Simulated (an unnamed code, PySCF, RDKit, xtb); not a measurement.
**C5H5N3: which of the isomers drawn lies lowest?**

Which of a sample of isomers of C5H5N3 is the most stable in the gas at 298.15 K, and what are its properties? The sample is small against all isomers, and the most stable one of this formula need not be in it.

The funnel: GFN2-xTB relaxations, single points with a density functional, relaxations at PBE0-D3(BJ)/def2-SVP, harmonic vibrations (at GFN2-xTB), and a last energy at a higher level. All values are calculated.

### 1 Possible bonding patterns

Isomers were taken from a list of plausible structures; this is a sample, not all of them. That gives 14 candidates.

```
label                SMILES     spin
 c088           N=Cc1ccnnc1  singlet
 c169  N#CC1=CC(=N)[C@@H]1N  singlet
 c200           N=Cc1ncccn1  singlet
 c216           C=Nc1cccnn1  singlet
 c329        Cc1nc[nH]c1C#N  singlet
 c388           C=Cc1cncnn1  singlet
 c521        Cc1n[nH]cc1C#N  singlet
 c586   C[C@H](C#N)C(=N)C#N  singlet
 c631           C=Cc1nccnn1  singlet
 c725           N=Cc1cnccn1  singlet
 c768         N#CCC1=NCC=N1  singlet
 c805        Cc1c[nH]nc1C#N  singlet
 c953     N#CC#C[C@H](N)C=N  singlet
 c981         Cn1cnc(C#N)c1  singlet
```

Candidates are built by distance geometry, with a force field where one applies, in up to four conformers (letters a to d).

### 2 First filter: tight binding

All 23 starts are relaxed the same way. One of them, c169a (taken from a list of plausible isomers, embedded by distance geometry and MMFF94), in full:

start.xyz

```xyz
13
c169a
C     -0.661819     0.765311    -2.076443
C      0.310475    -0.174424    -1.224007
C      1.243530    -1.045200    -1.564143
C      1.578948    -1.254115    -0.180787
C      0.572594    -0.216518     0.255408
N     -1.299879     1.475740    -2.698501
N      2.345409    -2.011423     0.442547
N     -0.546314    -0.762865     1.027298
H      1.589351    -1.390851    -2.544924
H      2.891115    -2.614638    -0.234769
H      1.028032     0.673689     0.758003
H     -0.302472    -1.042760     1.953970
H     -0.961462    -1.604454     0.545812
```

Run with:

```console
xtb start.xyz --gfn 2 --opt
```

What it wrote (excerpt; [...] marks lines left out):

```text
* xtb version 6.7.1
[...]
          :  # basis functions                  37          :
[...]
          :  # electrons                        40          :
[...]
          :  Hamiltonian                  GFN2-xTB          :
[...]
          :  net charge                          0          :
          :  unpaired electrons                  0          :
[...]
   *** convergence criteria satisfied after 11 iterations ***
[...]
   *** GEOMETRY OPTIMIZATION CONVERGED AFTER 14 ITERATIONS ***
[...]
   *** convergence criteria satisfied after 3 iterations ***
[...]
         ::                     SUMMARY                     ::
         :::::::::::::::::::::::::::::::::::::::::::::::::::::
         :: total energy             -21.885038271210 Eh    ::
         :: gradient norm              0.000746448861 Eh/a0 ::
         :: HOMO-LUMO gap              1.823987776037 eV    ::
         ::.................................................::
         :: SCC energy               -22.256552394355 Eh    ::
         :: -> isotropic ES            0.026179987678 Eh    ::
         :: -> anisotropic ES          0.003679102297 Eh    ::
         :: -> anisotropic XC          0.034224011401 Eh    ::
         :: -> dispersion             -0.009227382019 Eh    ::
         :: repulsion energy           0.371514123145 Eh    ::
         :: add. restraining           0.000000000000 Eh    ::
         :: total charge              -0.000000000000 e     ::
         :::::::::::::::::::::::::::::::::::::::::::::::::::::
[...]
        20        2.0000           -0.3850818             -10.4786 (HOMO)
        21                         -0.3180515              -8.6546 (LUMO)
[...]
          | TOTAL ENERGY              -21.885038271210 Eh   |
          | GRADIENT NORM               0.000746448861 Eh/α |
          | HOMO-LUMO GAP               1.823987776037 eV   |
           -------------------------------------------------
[...]
```

### 3 Distinct minima at GFN2-xTB

23 of the 23 relaxations converged. 23 distinct structures remain, the lowest 22 here:

```
label  start          SMILES after     spin  energy (kcal/mol)
c329a  drawn        Cc1nc[nH]c1C#N  singlet                0.0
c981a  drawn         Cn1cnc(C#N)c1  singlet                1.1
c521a  drawn        Cc1n[nH]cc1C#N  singlet               11.9
c200a  drawn           N=Cc1ncccn1  singlet               13.2
c805a  drawn        Cc1c[nH]nc1C#N  singlet               14.5
c200b  drawn           N=Cc1ncccn1  singlet               17.4
c725a  drawn           N=Cc1cnccn1  singlet               18.7
c725b  drawn           N=Cc1cnccn1  singlet               22.5
c768a  drawn         N#CCC1=NCC=N1  singlet               23.2
c216a  drawn           C=Nc1cccnn1  singlet               26.9
c631b  drawn           C=Cc1nccnn1  singlet               31.0
c631a  drawn           C=Cc1nccnn1  singlet               31.0
c388a  drawn           C=Cc1cncnn1  singlet               31.4
c388b  drawn           C=Cc1cncnn1  singlet               31.8
c088a  drawn           N=Cc1ccnnc1  singlet               33.5
c088b  drawn           N=Cc1ccnnc1  singlet               33.7
c586a  drawn   C[C@H](C#N)C(=N)C#N  singlet               56.0
c586b  drawn   C[C@H](C#N)C(=N)C#N  singlet               56.9
c169a  drawn  N#CC1=CC(=N)[C@@H]1N  singlet               66.5
c953b  drawn     N#CC#C[C@H](N)C=N  singlet               80.7
c953d  drawn     N#CC#C[C@H](N)C=N  singlet               81.7
c953c  drawn     N#CC#C[C@H](N)C=N  singlet               82.6
```

### 4 Single points on the low minima

A choice of the minima (the low ones first, few conformers of a pattern, up to a cap) and the lowest that fell apart get a single point at r2SCAN-D4/def2-SVP on the tight-binding geometry, and one at HF/STO-3G for comparison. The lowest singlets are also tried as triplets at the same geometry (label ending in t). The first, c329a:

input.yaml

```yaml
crystal:
  periodic: [false, false, false]
  atoms:
    - symbol: C
      position_ang: [-0.627005, 0.206143, -1.637217]
    - symbol: C
      position_ang: [0.327857, -0.701834, -0.955684]
    - symbol: C
      position_ang: [1.622359, -2.378637, -0.685626]
    - symbol: C
      position_ang: [0.859839, -0.596903, 0.323197]
    - symbol: C
      position_ang: [0.659534, 0.364285, 1.312774]
    - symbol: N
      position_ang: [0.820838, -1.813514, -1.548335]
    - symbol: N
      position_ang: [1.688634, -1.688651, 0.470332]
    - symbol: N
      position_ang: [0.485433, 1.163387, 2.119465]
    - symbol: H
      position_ang: [-1.559523, 0.270184, -1.077983]
    - symbol: H
      position_ang: [-0.212569, 1.210666, -1.712647]
    - symbol: H
      position_ang: [-0.829657, -0.175961, -2.633256]
    - symbol: H
      position_ang: [2.167469, -3.283915, -0.863715]
    - symbol: H
      position_ang: [2.231116, -1.905089, 1.291130]
basis:
  gaussian:
    orbitals: def2-SVP
total_charge: 0
hamiltonian:
  xc: r2scan
  dispersion: d4
scf:
  lower_state_search: "off"
```

Run with:

```console
dft run input.yaml --threads 4 --pin off --max-ram 7830MiB --events-out events.jsonl --progress --plain --runs-dir runs
```

What it wrote (excerpt; [...] marks lines left out):

```text
Warning: RAYON_NUM_THREADS=4 ignored (pool sized by the plan → 4); use --threads N
Functional definition: r2SCAN
  name "r2SCAN"
[...]
1596 factors; their error is unknown
[...]
mean field -9723.05571156 eV, -357.3157068760 hartree, gradient 4.1e-6 eV, S^2 0.000000; 0 other end points of the search recorded, 0 dependent functions left out
reference -9723.05572066 eV, -357.3157072103 hartree; 28, 28 occupied and 109, 109 virtual orbitals, 1596 factors
Total energy: -9723.14473810 eV, -357.3189785410 hartree
Checks for a lower state left out: stability, starts, cluster_reference, orbital_swaps, neighbouring_geometries, increment
```

Run time: 1.6 s. Hardware: 4 threads of Arm Neoverse V2, shared host; peak memory 0.18 GiB.

Relative energies in kcal/mol, each column from its lowest structure that stays in one piece:

```
 label          SMILES     spin  GFN2-xTB  HF/STO-3G  r2SCAN-D4/def2-SVP
 c329a  Cc1nc[nH]c1C#N  singlet       0.0        0.0                 0.0
 c981a   Cn1cnc(C#N)c1  singlet       1.1        1.5                 8.9
 c200a     N=Cc1ncccn1  singlet      13.2       25.3                 9.8
 c521a  Cc1n[nH]cc1C#N  singlet      11.9        5.1                 9.9
 c805a  Cc1c[nH]nc1C#N  singlet      14.5        8.0                13.8
 c200b     N=Cc1ncccn1  singlet      17.4       30.4                13.9
 c725a     N=Cc1cnccn1  singlet      18.7       30.2                14.1
 c725b     N=Cc1cnccn1  singlet      22.5       34.1                18.9
 c768a   N#CCC1=NCC=N1  singlet      23.2       15.4                28.1
 c216a     C=Nc1cccnn1  singlet      26.9       50.3                39.1
c200at     N=Cc1ncccn1  triplet         –          –                79.1
c329at  Cc1nc[nH]c1C#N  triplet         –          –                82.0
c981at   Cn1cnc(C#N)c1  triplet         –          –               102.3
```

### 5 Relaxing the best candidates

6 candidates are relaxed at PBE0-D3(BJ)/def2-SVP (chosen among the lowest in one piece, one conformer a pattern). The first, c329a:

input.yaml

```yaml
crystal:
  periodic: [false, false, false]
  atoms:
    - {symbol: C, position_ang: [-0.627005, 0.206143, -1.637217]}
    - {symbol: C, position_ang: [0.327857, -0.701834, -0.955684]}
    - {symbol: C, position_ang: [1.622359, -2.378637, -0.685626]}
    - {symbol: C, position_ang: [0.859839, -0.596903, 0.323197]}
    - {symbol: C, position_ang: [0.659534, 0.364285, 1.312774]}
    - {symbol: N, position_ang: [0.820838, -1.813514, -1.548335]}
    - {symbol: N, position_ang: [1.688634, -1.688651, 0.470332]}
    - {symbol: "N", position_ang: [0.485433, 1.163387, 2.119465]}
    - {symbol: H, position_ang: [-1.559523, 0.270184, -1.077983]}
    - {symbol: H, position_ang: [-0.212569, 1.210666, -1.712647]}
    - {symbol: H, position_ang: [-0.829657, -0.175961, -2.633256]}
    - {symbol: H, position_ang: [2.167469, -3.283915, -0.863715]}
    - {symbol: H, position_ang: [2.231116, -1.905089, 1.291130]}
basis:
  gaussian:
    orbitals: def2-SVP
hamiltonian:
  xc: pbe0
  dispersion: d3bj
scf:
  lower_state_search: "off"
relax:
  f_tol: 0.006
```

Run with:

```console
dft run input.yaml --threads 4 --pin off --max-ram 7830MiB --events-out events.jsonl --progress --plain --runs-dir runs
```

What it wrote (excerpt; [...] marks lines left out):

```text
Warning: RAYON_NUM_THREADS=4 ignored (pool sized by the plan → 4); use --threads N
[...]
Functional definition: PBE0
  name "PBE0"
[...]
1590 factors; integrals over basis functions are off by at most 2.9e-4 eV
[...]
mean field -9717.47313629 eV, -357.1105510186 hartree, gradient 4.3e-6 eV, S^2 0.000000; 0 other end points of the search recorded, 0 dependent functions left out
[...]
Atom 9 at    -0.222328     1.229238    -1.721115 Å, force    -0.000374    -0.000414     0.000088 eV/Å
Atom 10 at    -0.839641    -0.168485    -2.645156 Å, force    -0.000240     0.000705     0.000348 eV/Å
Atom 11 at     2.193266    -3.307324    -0.844695 Å, force    -0.000392     0.000707     0.000082 eV/Å
Atom 12 at     2.234539    -1.913909     1.289636 Å, force    -0.000395    -0.000014    -0.000547 eV/Å
Dipole moment:     0.372764    -0.564645    -0.042189 e Å
Checks for a lower state left out: stability, starts, cluster_reference, orbital_swaps, neighbouring_geometries, increment
```

It took 9.9 s on 4 threads of Arm Neoverse V2, shared host; peak memory 0.35 GiB.

Energy change by step (eV): 0.0000, -0.0374, -0.0399, -0.0400, -0.0401, -0.0401.

After the run. Bond lengths: C1–C2 1.488 Å, C2–C4 1.392 Å, C4–C5 1.412 Å, C2–N6 1.360 Å, C3–N6 1.314 Å, C3–N7 1.350 Å, C4–N7 1.380 Å, C5–N8 1.162 Å, C1–H9 1.101 Å, C1–H10 1.101 Å, C1–H11 1.097 Å, C3–H12 1.090 Å, N7–H13 1.012 Å. Some angles: C1–C2–C4 128.0°, C1–C2–N6 122.8°, C4–C2–N6 109.2°, C2–C4–C5 130.9°, C2–C4–N7 105.5°, C5–C4–N7 123.5°, C4–C5–N8 179.3°, C2–N6–C3 106.5°, N6–C3–N7 111.9°, C3–N7–C4 106.9°.

### 6 The relaxed candidates

```
label     spin  r2SCAN-D4/def2-SVP (kcal/mol)  PBE0-D3(BJ)/def2-SVP, relaxed (kcal/mol)   time
c329a  singlet                            0.0                                       0.0  9.9 s
c981a  singlet                            8.9                                       8.3   13 s
c200a  singlet                            9.8                                       9.3   10 s
c521a  singlet                            9.9                                       9.6   10 s
c805a  singlet                           13.8                                      13.3   12 s
c725a  singlet                           14.1                                      13.8   10 s
```

c329a: Bond lengths: C1–C2 1.488 Å, C2–C4 1.392 Å, C4–C5 1.412 Å, C2–N6 1.360 Å, C3–N6 1.314 Å, C3–N7 1.350 Å, C4–N7 1.380 Å, C5–N8 1.162 Å, C1–H9 1.101 Å, C1–H10 1.101 Å, C1–H11 1.097 Å, C3–H12 1.090 Å, N7–H13 1.012 Å. Some angles: C1–C2–C4 128.0°, C1–C2–N6 122.8°, C4–C2–N6 109.2°, C2–C4–C5 130.9°, C2–C4–N7 105.5°, C5–C4–N7 123.5°, C4–C5–N8 179.3°, C2–N6–C3 106.5°, N6–C3–N7 111.9°, C3–N7–C4 106.9°.

c981a: Bond lengths: C3–C4 1.425 Å, C3–C5 1.383 Å, C1–N6 1.444 Å, C2–N6 1.367 Å, C5–N6 1.363 Å, C2–N7 1.306 Å, C3–N7 1.370 Å, C4–N8 1.159 Å, C1–H9 1.100 Å, C1–H10 1.096 Å, C1–H11 1.100 Å, C2–H12 1.090 Å, C5–H13 1.087 Å. Some angles: C3–C4–N8 178.6°, C4–C3–C5 126.5°, C4–C3–N7 123.1°, C5–C3–N7 110.4°, C3–C5–N6 105.4°, C1–N6–C2 126.4°, C1–N6–C5 126.9°, C2–N6–C5 106.7°, N6–C2–N7 112.5°, C2–N7–C3 105.0°.

c200a: Bond lengths: C1–C2 1.489 Å, C3–C4 1.395 Å, C4–C5 1.392 Å, C1–N6 1.266 Å, C2–N7 1.335 Å, C3–N7 1.326 Å, C2–N8 1.333 Å, C5–N8 1.329 Å, N6–H9 1.031 Å, C1–H10 1.101 Å, C3–H11 1.096 Å, C4–H12 1.091 Å, C5–H13 1.096 Å. Some angles: C1–C2–N7 116.9°, C1–C2–N8 117.1°, N7–C2–N8 126.0°, C2–C1–N6 124.7°, C3–C4–C5 116.3°, C4–C3–N7 121.9°, C4–C5–N8 122.2°, C2–N7–C3 117.0°, C2–N8–C5 116.7°, C2–C1–H10 114.6°.

c521a: Bond lengths: C1–C2 1.486 Å, C2–C4 1.430 Å, C3–C4 1.389 Å, C4–C5 1.417 Å, C2–N6 1.322 Å, C3–N7 1.343 Å, N6–N7 1.334 Å, C5–N8 1.160 Å, C1–H9 1.101 Å, C1–H10 1.101 Å, C1–H11 1.097 Å, N7–H12 1.012 Å, C3–H13 1.087 Å. Some angles: C1–C2–C4 127.6°, C1–C2–N6 122.3°, C4–C2–N6 110.1°, C2–C4–C3 104.9°, C2–C4–C5 127.3°, C3–C4–C5 127.8°, C4–C3–N7 105.5°, C4–C5–N8 178.9°, C2–N6–N7 105.7°, C3–N7–N6 113.8°.

### 7 Are they minima? Harmonic frequencies

The lowest few in one piece go on as finalists (c805a, c725a drop out). In this search the thermal terms come from GFN2-xTB at its own nearest minimum. The first, c329a:

start.xyz

```xyz
13
c329a
C     -0.630240     0.210412    -1.637232
C      0.327546    -0.706542    -0.962700
C      1.628167    -2.388481    -0.687772
C      0.859910    -0.599097     0.318973
C      0.661125     0.371356     1.325018
N      0.822797    -1.824263    -1.559578
N      1.689644    -1.691331     0.466629
N      0.488253     1.177096     2.143728
H     -1.578711     0.281490    -1.083301
H     -0.222328     1.229238    -1.721115
H     -0.839641    -0.168485    -2.645156
H      2.193266    -3.307324    -0.844695
H      2.234539    -1.913909     1.289636
```

Run with:

```console
xtb start.xyz --gfn 2 --ohess tight
```

What it wrote (excerpt; [...] marks lines left out):

```text
[...]
         ::                     SUMMARY                     ::
         :::::::::::::::::::::::::::::::::::::::::::::::::::::
         :: total energy             -21.991042848792 Eh    ::
         :: gradient norm              0.000142950955 Eh/a0 ::
         :: HOMO-LUMO gap              3.680410985224 eV    ::
         ::.................................................::
         :: SCC energy               -22.364570723147 Eh    ::
         :: -> isotropic ES            0.021013180352 Eh    ::
         :: -> anisotropic ES          0.006359749520 Eh    ::
         :: -> anisotropic XC          0.027194430964 Eh    ::
         :: -> dispersion             -0.009493464742 Eh    ::
         :: repulsion energy           0.373527874355 Eh    ::
         :: add. restraining           0.000000000000 Eh    ::
         :: total charge              -0.000000000000 e     ::
         :::::::::::::::::::::::::::::::::::::::::::::::::::::
[...]
          | TOTAL ENERGY              -21.991042848790 Eh   |
          | TOTAL ENTHALPY            -21.888661678649 Eh   |
          | TOTAL FREE ENERGY         -21.927016508177 Eh   |
          | GRADIENT NORM               0.000143105014 Eh/α |
[...]
```

### 8 Zero-point energy and free-energy terms

As xtb prints them, at 298.15 K, with its own treatment of low modes:

```
label          SMILES     spin  lowest mode (cm⁻¹)  zero-point (kcal/mol)  G − E (kcal/mol)
c329a  Cc1nc[nH]c1C#N  singlet                 51i                   59.6              40.2
c981a   Cn1cnc(C#N)c1  singlet                 56i                   59.6              40.2
c200a     N=Cc1ncccn1  singlet                  89                   59.3              39.9
c521a  Cc1n[nH]cc1C#N  singlet                  67                   59.6              39.6
```

c329a, c981a keep an imaginary mode, so the thermal terms were not taken at a true minimum.

### 9 Energies at the top level

Each finalist gets a single point at CCSD(T)/def2-SVP + MP2/def2-TZVPP - MP2/def2-SVP.

c329a, CCSD(T)/def2-SVP:

input.yaml

```yaml
basis:
  gaussian:
    orbitals: def2-SVP
crystal:
  periodic: [false, false, false]
  atoms:
    - {symbol: C, position_ang: [-0.630240, 0.210412, -1.637232]}
    - {symbol: C, position_ang: [0.327546, -0.706542, -0.962700]}
    - {symbol: C, position_ang: [1.628167, -2.388481, -0.687772]}
    - {symbol: C, position_ang: [0.859910, -0.599097, 0.318973]}
    - {symbol: C, position_ang: [0.661125, 0.371356, 1.325018]}
    - {symbol: N, position_ang: [0.822797, -1.824263, -1.559578]}
    - {symbol: "N", position_ang: [1.689644, -1.691331, 0.466629]}
    - {symbol: N, position_ang: [0.488253, 1.177096, 2.143728]}
    - {symbol: H, position_ang: [-1.578711, 0.281490, -1.083301]}
    - {symbol: H, position_ang: [-0.222328, 1.229238, -1.721115]}
    - {symbol: H, position_ang: [-0.839641, -0.168485, -2.645156]}
    - {symbol: H, position_ang: [2.193266, -3.307324, -0.844695]}
    - {symbol: H, position_ang: [2.234539, -1.913909, 1.289636]}
correlation:
  method: ccsd_t
  frozen_orbitals: {H: 0, C: 1, "N": 1}
```

Run with:

```console
dft run input.yaml --threads 4 --pin off --max-ram 7830MiB --events-out events.jsonl --progress --plain --runs-dir runs
```

What it wrote (excerpt; [...] marks lines left out):

```text
Warning: RAYON_NUM_THREADS=4 ignored (pool sized by the plan → 4); use --threads N
Functional definition: HF
  name "HF"
[...]
1420 factors; integrals over basis functions are off by at most 1.2e-3 eV
[...]
mean field -9668.73016355 eV, -355.3192798099 hartree, gradient 1.7e-6 eV, S^2 0.000000; 0 other end points of the search recorded, 0 dependent functions left out; unrestricted orbitals would lower it
8 core orbitals not correlated: weight in the atoms' cores, before any rotation towards them, 1.000 or more for the frozen orbitals, at most 0.000 for the correlated occupied ones
reference -9668.73016355 eV, -355.3192798099 hartree; 20, 20 occupied and 109, 109 virtual orbitals, 1420 factors
second order -30.79146391 eV of doubles, -0.00000000 eV of singles
cycle   1  -30.48168700 eV  change    3.1e-1 eV  update   1.5e-1
[...]
cycle  10  -31.63405031 eV  change    2.1e-5 eV  update   2.1e-5
perturbative correction -1.35788617 eV, -0.0499013964 hartree
Total energy: -9701.72210003 eV, -356.5317111128 hartree
```

Run time: 24 s. Hardware: 4 threads of Arm Neoverse V2, shared host; peak memory 1.1 GiB.

### 10 c329a at MP2/def2-TZVPP

Edit input.yaml of step 9 so:

```diff
@@ -1,4 +1 @@
-basis:
-  gaussian:
-    orbitals: def2-SVP
 crystal:
@@ -19,4 +16,5 @@
     - {symbol: H, position_ang: [2.234539, -1.913909, 1.289636]}
-correlation:
-  method: ccsd_t
-  frozen_orbitals: {H: 0, C: 1, "N": 1}
+basis:
+  gaussian: {orbitals: def2-TZVPP}
+magnetization: {spin_polarized: false}
+correlation: {method: mp2, frozen_orbitals: {H: 0, C: 1, "N": 1}}
```

Run with:

```console
dft run input.yaml --threads 4 --pin off --max-ram 7830MiB --events-out events.jsonl --progress --plain --runs-dir runs
```

What it wrote (excerpt; [...] marks lines left out):

```text
Warning: RAYON_NUM_THREADS=4 ignored (pool sized by the plan → 4); use --threads N
[... 2 set-up lines as earlier in the session ...]
[...]
1952 factors; integrals over basis functions are off by at most 1.1e-3 eV
[...]
mean field -9679.63971462 eV, -355.7201984167 hartree, gradient 1.9e-6 eV, S^2 0.000000; 0 other end points of the search recorded, 0 dependent functions left out; unrestricted orbitals would lower it
8 core orbitals not correlated: weight in the atoms' cores, before any rotation towards them, 1.000 or more for the frozen orbitals, at most 0.000 for the correlated occupied ones
reference -9679.63971462 eV, -355.7201984167 hartree; 20, 20 occupied and 290, 290 virtual orbitals, 1952 factors
second order -37.44867501 eV of doubles, -0.00000000 eV of singles
Total energy: -9717.08838963 eV, -357.0964118398 hartree
```

Wall time 7.5 s (4 threads of Arm Neoverse V2, shared host); peak memory 1.1 GiB.

[end of part 1 of 2]
